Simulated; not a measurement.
**Ta2CoO6 (P4_2/mnm): which magnetic order lies lowest**

Aim: compare the state of Ta2CoO6 (P4_2/mnm) with parallel moments with one other state at the same geometry.

Computed with an electronic-structure code (DFT PBE+U (U_eff = 3.3 eV on Co 3d), scalar-relativistic, plane waves, PAW, unless a step's input says otherwise).

**1. The system as given**

The structure is tetragonal, space group P4_2/mnm (No. 136). Conventional cell: a = 4.804 Å, b = 4.804 Å, c = 9.204 Å, α = 90.00°, β = 90.00°, γ = 90.00°. Ta (site symmetry 2mm) has 6 O at 1.98 to 2.01 Å as nearest neighbours. Co (site symmetry mmm) is surrounded by 6 O at 2.12 to 2.15 Å. Around O (site symmetry m2m) lie 2 Ta at 2.01 Å and 1 Co at 2.12 Å. O (site symmetry m) is surrounded by 2 Ta at 1.98 to 2.00 Å and 1 Co at 2.15 Å.

Coordinates:

```
Ta Co O
1.0
     4.80403    0.00000    0.00000
     0.00000    4.80403    0.00000
     0.00000    0.00000    9.20446
Ta Co O
4 2 12
Direct
  0.00000 0.00000 0.33063
  0.50000 0.50000 0.83063
  0.50000 0.50000 0.16937
  0.00000 0.00000 0.66937
  0.00000 0.00000 0.00000
  0.50000 0.50000 0.50000
  0.31236 0.31236 0.00000
  0.18764 0.81236 0.50000
  0.68764 0.68764 0.00000
  0.81236 0.18764 0.50000
  0.29482 0.29482 0.32234
  0.20518 0.79482 0.82234
  0.70518 0.70518 0.32234
  0.79482 0.20518 0.82234
  0.79482 0.20518 0.17766
  0.70518 0.70518 0.67766
  0.20518 0.79482 0.17766
  0.29482 0.29482 0.67766
```

An earlier run at PBE+U (U_eff = 3.3 eV on Co 3d) left this cell at 11.802 Å³/atom and 0.00 GPa (4×4×2 mesh).

**2. Coarse mesh, to find the state of the open shells**

input.yaml

```yaml
crystal:
  lattice:
    - [4.804029095, 0.0, 0.0]
    - [0.0, 4.804029095, 0.0]
    - [0.0, 0.0, 9.2044646112]
  atoms:
    - { symbol: Ta, position: [0.0, 0.0, 0.33062615] }
    - { symbol: Ta, position: [0.5, 0.5, 0.83062615] }
    - { symbol: Ta, position: [0.5, 0.5, 0.16937385] }
    - { symbol: Ta, position: [0.0, 0.0, 0.66937385] }
    - { symbol: Co, position: [0.0, 0.0, 0.0], spin: 3.0 }
    - { symbol: Co, position: [0.5, 0.5, 0.5], spin: -3.0 }
    - { symbol: O, position: [0.3123626307, 0.3123626307, 0.0] }
    - { symbol: O, position: [0.1876373693, 0.8123626307, 0.5] }
    - { symbol: O, position: [0.6876373693, 0.6876373693, 0.0] }
    - { symbol: O, position: [0.8123626307, 0.1876373693, 0.5] }
    - { symbol: O, position: [0.2948202168, 0.2948202168, 0.3223415426] }
    - { symbol: O, position: [0.2051797832, 0.7948202168, 0.8223415426] }
    - { symbol: O, position: [0.7051797832, 0.7051797832, 0.3223415426] }
    - { symbol: O, position: [0.7948202168, 0.2051797832, 0.8223415426] }
    - { symbol: O, position: [0.7948202168, 0.2051797832, 0.1776584574] }
    - { symbol: O, position: [0.7051797832, 0.7051797832, 0.6776584574] }
    - { symbol: O, position: [0.2051797832, 0.7948202168, 0.1776584574] }
    - { symbol: O, position: [0.2948202168, 0.2948202168, 0.6776584574] }
basis:
  ecutwfc: 420
  ecutrho_ratio: 4
kpoints:
  mp_grid: { grid: [3, 3, 2] }
hamiltonian:
  xc: pbe
  hubbard: { sites: [{ species: Co, l: d, u_eff: 3.3 }] }
scf:
  occupations: { method: gaussian, width: 0.05 }
output:
  forces: true
  stress: true
  eigenvalues: true
  populations: true
  hubbard: { sites: [{ species: Co, l: d }] }
magnetization:
  spin_polarized: true
```

On the command line:

```
$ dft run input.yaml --threads 8 --pin off --max-ram 22528MiB --backend cpu --events-out ev --progress --plain --runs-dir out
```

**3. Antiferromagnetic, in the cell as typed**

Edit input.yaml of step 2 so:

```diff
@@ -28,3 +28,3 @@
 kpoints:
-  mp_grid: { grid: [3, 3, 2] }
+  mp_grid: { grid: [4, 4, 2] }
 hamiltonian:
@@ -34,2 +34,3 @@
   occupations: { method: gaussian, width: 0.05 }
+  lower_state_search: "off"
 output:
@@ -42 +43,7 @@
   spin_polarized: true
+checkpoint:
+  read: start.run
+  write: ck
+  compress: false
+  write_wavefunctions: false
+  write_every: 100000
```

start.run holds the state that an earlier run reached from these same starting moments.

(Steps that only read results are left out.)

Before running it: what results should come out? Wanted: orders tried; lowest; next above it.

**Answer**, as computed:

| quantity | value |
| --- | --- |
| orders tried | 2 |
| lowest | ferromagnetic |
| largest moment there | 2.59 μB |
| next above it | antiferromagnetic, in the cell as typed, 0.0 meV/atom |

What this shows: Of the orders that kept their pattern, the lowest is: ferromagnetic. The next lies 0.0 meV/atom higher, too close to settle here. Only these orders were tried, at zero temperature; the one found in experiment may not be among them. Open d and f shells can converge to several self-consistent states; these numbers belong to the ones reached here. Spin–orbit coupling is left out, though the cell holds Ta; in elements this heavy it can shift levels and gaps by tenths of an eV.

Time and hardware: 3 of the runs behind this (inputs of 18 atoms) needed 6.9 to 25 s of wall time each, on 8 threads of Arm Neoverse V1. Of these: PBE+U fixed-volume relaxation, 12 s; PBE+U single point, 25 s. Each time covers all that its run computed. The hosts were shared with other jobs. The program was a development build.
